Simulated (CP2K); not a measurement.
# SiNH3OF (SMILES N[SiH]([O])F) at UBLYP/SZV-MOLOPT-GTH (core potential, ngrids 4), part 2 of 2

CP2K 2026.2. Earlier steps stand in the parts before.

## (3) The quartet at the same level

The input, calc.inp:

```
&GLOBAL
  PROJECT_NAME calc
  RUN_TYPE ENERGY
  PRINT_LEVEL MEDIUM
&END GLOBAL

&FORCE_EVAL
  METHOD QS
  &DFT
    BASIS_SET_FILE_NAME BASIS_MOLOPT
    POTENTIAL_FILE_NAME GTH_POTENTIALS
    MULTIPLICITY 4
    SPIN_POLARIZED T
    # Quickstep
    &QS
      METHOD GAPW_XC
      EPS_DEFAULT 1.0E-10
    &END QS
    # real-space grids
    &MGRID
      CUTOFF 250
      REL_CUTOFF 50
      NGRIDS 4
    &END MGRID
    &POISSON
      PERIODIC NONE
      POISSON_SOLVER MULTIPOLE
    &END POISSON
    # self-consistent field
    &SCF
      SCF_GUESS ATOMIC
      EPS_SCF 1.0E-06
      MAX_SCF 50
      &OT
        MINIMIZER CG
        PRECONDITIONER FULL_SINGLE_INVERSE
      &END OT
      &OUTER_SCF
        EPS_SCF 1.0E-06
        MAX_SCF 10
      &END OUTER_SCF
    &END SCF
    &XC
      &XC_FUNCTIONAL BLYP
      &END XC_FUNCTIONAL
    &END XC
    &PRINT
      &MOMENTS
        PERIODIC F
        REFERENCE COM
        MAX_MOMENT 1
      &END MOMENTS
      &MO_CUBES
        NLUMO 5
        NHOMO -1
        WRITE_CUBE F
      &END MO_CUBES
      &HIRSHFELD OFF
      &END HIRSHFELD
    &END PRINT
  &END DFT
  &SUBSYS
    &CELL
      ABC 9.7 10.3 9.6
      PERIODIC NONE
    &END CELL
    &COORD
      N     -0.699430     0.776020    -0.069910
      Si     0.343630    -0.583630     0.263370
      O      0.842620    -0.941760     1.655040
      F     -0.301760    -1.669460    -0.733020
      H     -1.146020     0.880370    -0.966840
      H     -0.558430     1.654080     0.398180
      H      1.519390    -0.115620    -0.546810
    &END COORD
    &TOPOLOGY
      &CENTER_COORDINATES
      &END CENTER_COORDINATES
    &END TOPOLOGY
    &KIND N
      BASIS_SET SZV-MOLOPT-GTH-q5
      POTENTIAL GTH-BLYP-q5
    &END KIND
    &KIND Si
      BASIS_SET SZV-MOLOPT-GTH-q4
      POTENTIAL GTH-BLYP-q4
    &END KIND
    &KIND O
      BASIS_SET SZV-MOLOPT-GTH-q6
      POTENTIAL GTH-BLYP-q6
    &END KIND
    &KIND F
      BASIS_SET SZV-MOLOPT-GTH-q7
      POTENTIAL GTH-BLYP-q7
    &END KIND
    &KIND H
      BASIS_SET SZV-MOLOPT-GTH-q1
      POTENTIAL GTH-BLYP-q1
    &END KIND
  &END SUBSYS
&END FORCE_EVAL
```

Run with:

```bash
OMP_NUM_THREADS=1 cp2k.psmp calc.inp > calc.out
```

Output:

```text
CP2K| version string:                                       CP2K version 2026.2
 CP2K| Input file name                                                  calc.inp

 GLOBAL| Basis set file name                                        BASIS_MOLOPT
 GLOBAL| Potential file name                                      GTH_POTENTIALS
 GLOBAL| Coordinate file name                                      __STD_INPUT__
 GLOBAL| Method name                                                        CP2K
 GLOBAL| Project name                                                       calc
 GLOBAL| Run type                                                         ENERGY
 GLOBAL| FFT library                                                       FFTW3
 GLOBAL| Diagonalization library                                       ScaLAPACK
 GLOBAL| Global print level                                               MEDIUM
 GLOBAL| Total number of message passing processes                             1
 GLOBAL| Number of threads for this process                                    1
 GLOBAL| CPU model name                                                  UNKNOWN

 CELL| Volume [angstrom^3]:                                           959.136000
 CELL| Vector a [angstrom]:       9.700     0.000     0.000   |a| =     9.700000
 CELL| Vector b [angstrom]:       0.000    10.300     0.000   |b| =    10.300000
 CELL| Vector c [angstrom]:       0.000     0.000     9.600   |c| =     9.600000
 CELL| Angle (b,c), alpha [degree]:                                    90.000000
 CELL| Angle (a,c), beta  [degree]:                                    90.000000
 CELL| Angle (a,b), gamma [degree]:                                    90.000000
 CELL| Numerically orthorhombic:                                             YES
 CELL| Periodicity                                                          NONE

 GENERATE|  Preliminary Number of Bonds generated:                             0
 GENERATE|  Achieved consistency in connectivity generation.

 PW_GRID| Information for grid number                                          1
 PW_GRID| Cutoff [a.u.]                                                     30.0
 PW_GRID| spherical cutoff:                                                   NO
 PW_GRID|   Bounds   1              0      49                Points:          50
 PW_GRID|   Bounds   2              0      49                Points:          50
 PW_GRID|   Bounds   3              0      49                Points:          50
 PW_GRID| Volume element (a.u.^3)  0.5178E-01     Volume (a.u.^3)      6472.5706
 PW_GRID| Grid span                                                    HALFSPACE

 DFT| Spin unrestricted (spin-polarized) Kohn-Sham calculation               UKS
 DFT| Multiplicity                                                             4
 DFT| Number of spin states                                                    2
 DFT| Charge                                                                   0
 DFT| Self-interaction correction (SIC)                                       NO
 DFT| Cutoffs: density                                              1.000000E-10
 DFT|          gradient                                             1.000000E-10
 DFT|          tau                                                  1.000000E-10
 DFT|          cutoff_smoothing_range                               0.000000E+00
 DFT| XC density smoothing                                                  NONE
 DFT| XC derivatives                                                          PW

 FUNCTIONAL| BECKE88:
 FUNCTIONAL| LYP:

 QS| Method:                                                             GAPW_XC
 QS| Density plane wave grid type                        NON-SPHERICAL FULLSPACE
 QS| Number of grid levels:                                                    4
 QS| Density cutoff [a.u.]:                                                125.0
 QS| Multi grid cutoff [a.u.]: 1) grid level                               125.0
 QS|                           2) grid level                                41.7
 QS|                           3) grid level                                13.9
 QS|                           4) grid level                                 4.6
 QS| Grid level progression factor:                                          3.0
 QS| Relative density cutoff [a.u.]:                                        25.0
 QS| Interaction thresholds: eps_pgf_orb:                                1.0E-05
 QS|                         eps_filter_matrix:                          0.0E+00
 QS|                         eps_core_charge:                            1.0E-12
 QS|                         eps_rho_gspace:                             1.0E-10
 QS|                         eps_rho_rspace:                             1.0E-10
 QS|                         eps_gvg_rspace:                             1.0E-05
 QS|                         eps_ppl:                                    1.0E-02
 QS|                         eps_ppnl:                                   1.0E-07
 QS| GAPW_XC|      One center basis from orbital basis primitives
 QS| GAPW_XC|                eps_fit:                                    1.0E-04
 QS| GAPW_XC|                eps_iso:                                    1.0E-12
 QS| GAPW_XC|                eps_svd:                                    1.0E-08
 QS| GAPW_XC|atom-r-grid: quadrature:                 GC_LOG
 QS| GAPW_XC|   atom-s-grid:  max l :                                          2

 ATOMIC KIND INFORMATION

  1. Atomic kind: N                                     Number of atoms:       1

     Orbital Basis Set                                         SZV-MOLOPT-GTH-q5

[... 253 lines left out ...]
  Step     Update method      Time    Convergence         Total energy    Change
[... 9 lines left out ...]
  Decoupling Energy:                                               0.0008162031
[... 9 lines left out ...]
  Decoupling Energy:                                               0.0015903126
[... 9 lines left out ...]
  Decoupling Energy:                                               0.0015109738
[... 9 lines left out ...]
  Decoupling Energy:                                               0.0014059963
[... 9 lines left out ...]
  Decoupling Energy:                                               0.0013406830
[... 9 lines left out ...]
  Decoupling Energy:                                               0.0013219910
[... 9 lines left out ...]
  Decoupling Energy:                                               0.0013158579
[... 9 lines left out ...]
  Decoupling Energy:                                               0.0012862080
[... 9 lines left out ...]
  Decoupling Energy:                                               0.0012945809
[... 9 lines left out ...]
  Decoupling Energy:                                               0.0013071861
[... 9 lines left out ...]
  Decoupling Energy:                                               0.0012983576
[... 9 lines left out ...]
  Decoupling Energy:                                               0.0013928045
[... 9 lines left out ...]
  Decoupling Energy:                                               0.0015832502
[... 9 lines left out ...]
  Decoupling Energy:                                               0.0018174879
[... 9 lines left out ...]
  Decoupling Energy:                                               0.0019030517
[... 9 lines left out ...]
  Decoupling Energy:                                               0.0018280149
[... 9 lines left out ...]
  Decoupling Energy:                                               0.0017302383
[... 9 lines left out ...]
  Decoupling Energy:                                               0.0017410307
[... 9 lines left out ...]
  Decoupling Energy:                                               0.0017578135
[... 19 lines left out ...]
  Core Hamiltonian energy:                                     43.64760151356002
[... 19 lines left out ...]
  Step     Update method      Time    Convergence         Total energy    Change
[... 9 lines left out ...]
  Decoupling Energy:                                               0.0018028673
[... 9 lines left out ...]
  Decoupling Energy:                                               0.0018197995
[... 9 lines left out ...]
  Decoupling Energy:                                               0.0018094230
[... 9 lines left out ...]
  Decoupling Energy:                                               0.0017951226
[... 9 lines left out ...]
  Decoupling Energy:                                               0.0017908723
[... 9 lines left out ...]
  Decoupling Energy:                                               0.0017903281
[... 9 lines left out ...]
  Decoupling Energy:                                               0.0017915679
[... 9 lines left out ...]
  Decoupling Energy:                                               0.0017917935
[... 9 lines left out ...]
  Decoupling Energy:                                               0.0017916899
[... 9 lines left out ...]
  Decoupling Energy:                                               0.0017916204
[... 9 lines left out ...]
  Decoupling Energy:                                               0.0017916959
[... 9 lines left out ...]
  Decoupling Energy:                                               0.0017918557
[... 9 lines left out ...]
  Decoupling Energy:                                               0.0017918605
[... 9 lines left out ...]
  Decoupling Energy:                                               0.0017918887
[... 1 line left out ...]
  Decoupling Energy:                                               0.0017918901
    36 OT CG       0.16E+00    1.4     0.00000088       -55.2728944771 -7.10E-11

  *** SCF run converged in    36 steps ***

  Electronic density on regular grids:        -24.9999797064        0.0000202936
  Core density on regular grids:               25.0000000011        0.0000000011
  Total charge density on r-space grids:        0.0000202948
  Total charge density g-space grids:           0.0000202948

  Overlap energy of the core charge distribution:               0.00000031643141
  Self energy of the core charge distribution:               -145.78057185181495
  Core Hamiltonian energy:                                     43.64517458342272
  Hartree energy:                                              60.15608491359543
  Exchange-correlation energy:                                -12.20477446036371

  GAPW_XC| Exc from hard and soft atomic rho1:                 -1.08880797836621

  Total energy:                                               -55.27289447709530

  outer SCF iter =    2 RMS gradient =   0.88E-06 energy =        -55.2728944771
  outer SCF loop converged in   2 iterations or  170 steps

  Integrated spin density:                                          3.0000001703
  Integrated absolute spin density:                                 3.0227825421
  Ideal and single determinant S**2 :                    3.750000       3.754632

 !-----------------------------------------------------------------------------!
                     Mulliken Population Analysis

 #  Atom  Element  Kind  Atomic population (alpha,beta) Net charge  Spin moment
       1     N        1         3.226340     2.219009    -0.445349     1.007331
       2     Si       2         1.933251     1.347589     0.719160     0.585662
       3     O        3         3.807711     2.689106    -0.496817     1.118604
       4     F        4         3.814468     3.722777    -0.537245     0.091691
       5     H        5         0.350637     0.345333     0.304030     0.005303
       6     H        5         0.335145     0.355043     0.309812    -0.019898
       7     H        5         0.532449     0.321143     0.146408     0.211306
 # Total charge and spin       14.000000    11.000000    -0.000000     3.000000

 !-----------------------------------------------------------------------------!

 ELECTRIC/MAGNETIC MOMENTS
  Reference Point [Bohr]              8.98732263      8.57031802      8.84140081
  Charges
    Electronic=    -25.00000000    Core=    25.00000000    Total=    -0.00000000
  Dipoles are based on the traditional operator.
  Dipole moment [Debye]
    X= -0.2655075E+00 Y=  0.6029042E+01 Z= -0.2565968E+01  Total=      6.5577465

  Eigenvalues of the occupied subspace spin            1
 ---------------------------------------------
      -0.97698927     -0.87727312     -0.84506750     -0.50737837
      -0.49380145     -0.40014228     -0.33435536     -0.30580956
      -0.28803207     -0.26599091     -0.24532986     -0.22606158
      -0.22327460      0.14085978
 Fermi Energy [eV] :    3.832989

  Eigenvalues of the occupied subspace spin            2
 ---------------------------------------------
      -0.96687939     -0.81400604     -0.79762625     -0.49105751
      -0.46808550     -0.36226126     -0.30153795     -0.25823039
      -0.22892236     -0.21276744     -0.20413997
 Fermi Energy [eV] :   -5.554931

  Using OT eigensolver for additional unoccupied orbitals spin            1
  Lowest Eigenvalues of the unoccupied subspace spin            1
 -----------------------------------------------------
 OT| Eigensolver reached convergence in 1 iterations
       0.15709217      0.25245218      0.32137070      0.40811695
       0.43336183

  Using OT eigensolver for additional unoccupied orbitals spin            2
  Lowest Eigenvalues of the unoccupied subspace spin            2
 -----------------------------------------------------
 OT| Eigensolver reached convergence in 45 iterations
      -0.17801237     -0.14345980      0.17947447      0.21700083
       0.28519557

 HOMO - LUMO gap [eV] :    0.441706
 HOMO - LUMO gap [eV] :    0.710968

 ENERGY| Total FORCE_EVAL ( QS ) energy [hartree]            -55.272894477095299

 MEMORY| Estimated peak process memory [MiB]                                 636

 -------------------------------------------------------------------------------
 ----                             MULTIGRID INFO                            ----
 -------------------------------------------------------------------------------
 count for grid        1:          10090          cutoff [a.u.]          125.00
 count for grid        2:           3770          cutoff [a.u.]           41.67
 count for grid        3:           2380          cutoff [a.u.]           13.89
 count for grid        4:            922          cutoff [a.u.]            4.63
 total gridlevel count  :          17162

 -------------------------------------------------------------------------------
 -                                                                             -
 -                                T I M I N G                                  -
 -                                                                             -
 -------------------------------------------------------------------------------
 SUBROUTINE                       CALLS  ASD         SELF TIME        TOTAL TIME
                                MAXIMUM       AVERAGE  MAXIMUM  AVERAGE  MAXIMUM
 CP2K                                 1  1.0    0.050    0.050  181.096  181.096
 qs_energies                          1  2.0    0.000    0.000  180.839  180.839
 scf_env_do_scf                       1  3.0    0.000    0.000  180.190  180.190
 scf_env_do_scf_inner_loop          170  4.0    0.017    0.017  178.102  178.102
 qs_ks_update_qs_env                172  5.0    0.001    0.001  118.919  118.919
 rebuild_ks_matrix                  170  6.0    0.000    0.000  118.907  118.907
 qs_ks_build_kohn_sham_matrix       170  7.0    0.025    0.025  118.906  118.906
 fft_wrap_pw1pw2                   6591  9.6    0.111    0.111  102.810  102.810
 fft_wrap_pw1pw2_130               3507 11.2    0.522    0.522   97.471   97.471
 qs_vxc_create                      170  8.0    0.003    0.003   81.499   81.499
 qs_rho_update_rho_low              171  5.0    0.006    0.006   59.916   59.916
 calculate_rho_elec                 684  6.0    1.985    1.985   59.822   59.822
 fft3d_s                           6592 11.6   58.029   58.029   58.053   58.053
 xc_vxc_pw_create                    86  9.0    0.919    0.919   55.540   55.540
 xc_rho_set_and_dset_create         170 10.0    6.211    6.211   54.615   54.615
 -------------------------------------------------------------------------------

 -------------------------------------------------------------------------------
```

It took 3 min on 1 thread of Arm Neoverse V1, shared host; peak memory 0.62 GiB.

## (4) What came out

What follows sums up all 2 parts.

Level: UBLYP/SZV-MOLOPT-GTH (core potential, ngrids 4).

```
                                        quantity         value
                           doublet: total energy  -55.59060 Eh
                          doublet: dipole moment        5.35 D
     doublet: HOMO energy (highest over α and β)      -5.16 eV
      doublet: LUMO energy (lowest over α and β)      -4.50 eV
                                   doublet: ⟨S²⟩         0.754
                           quartet: total energy  -55.27289 Eh
                          quartet: dipole moment        6.56 D
                                   quartet: ⟨S²⟩         3.755
vertical energy of the quartet above the doublet      8.645 eV
```

In words: At this shape the quartet lies 8.65 eV (834 kJ/mol) above the doublet. In a minimal basis such a difference can be off by several eV, whatever the method.
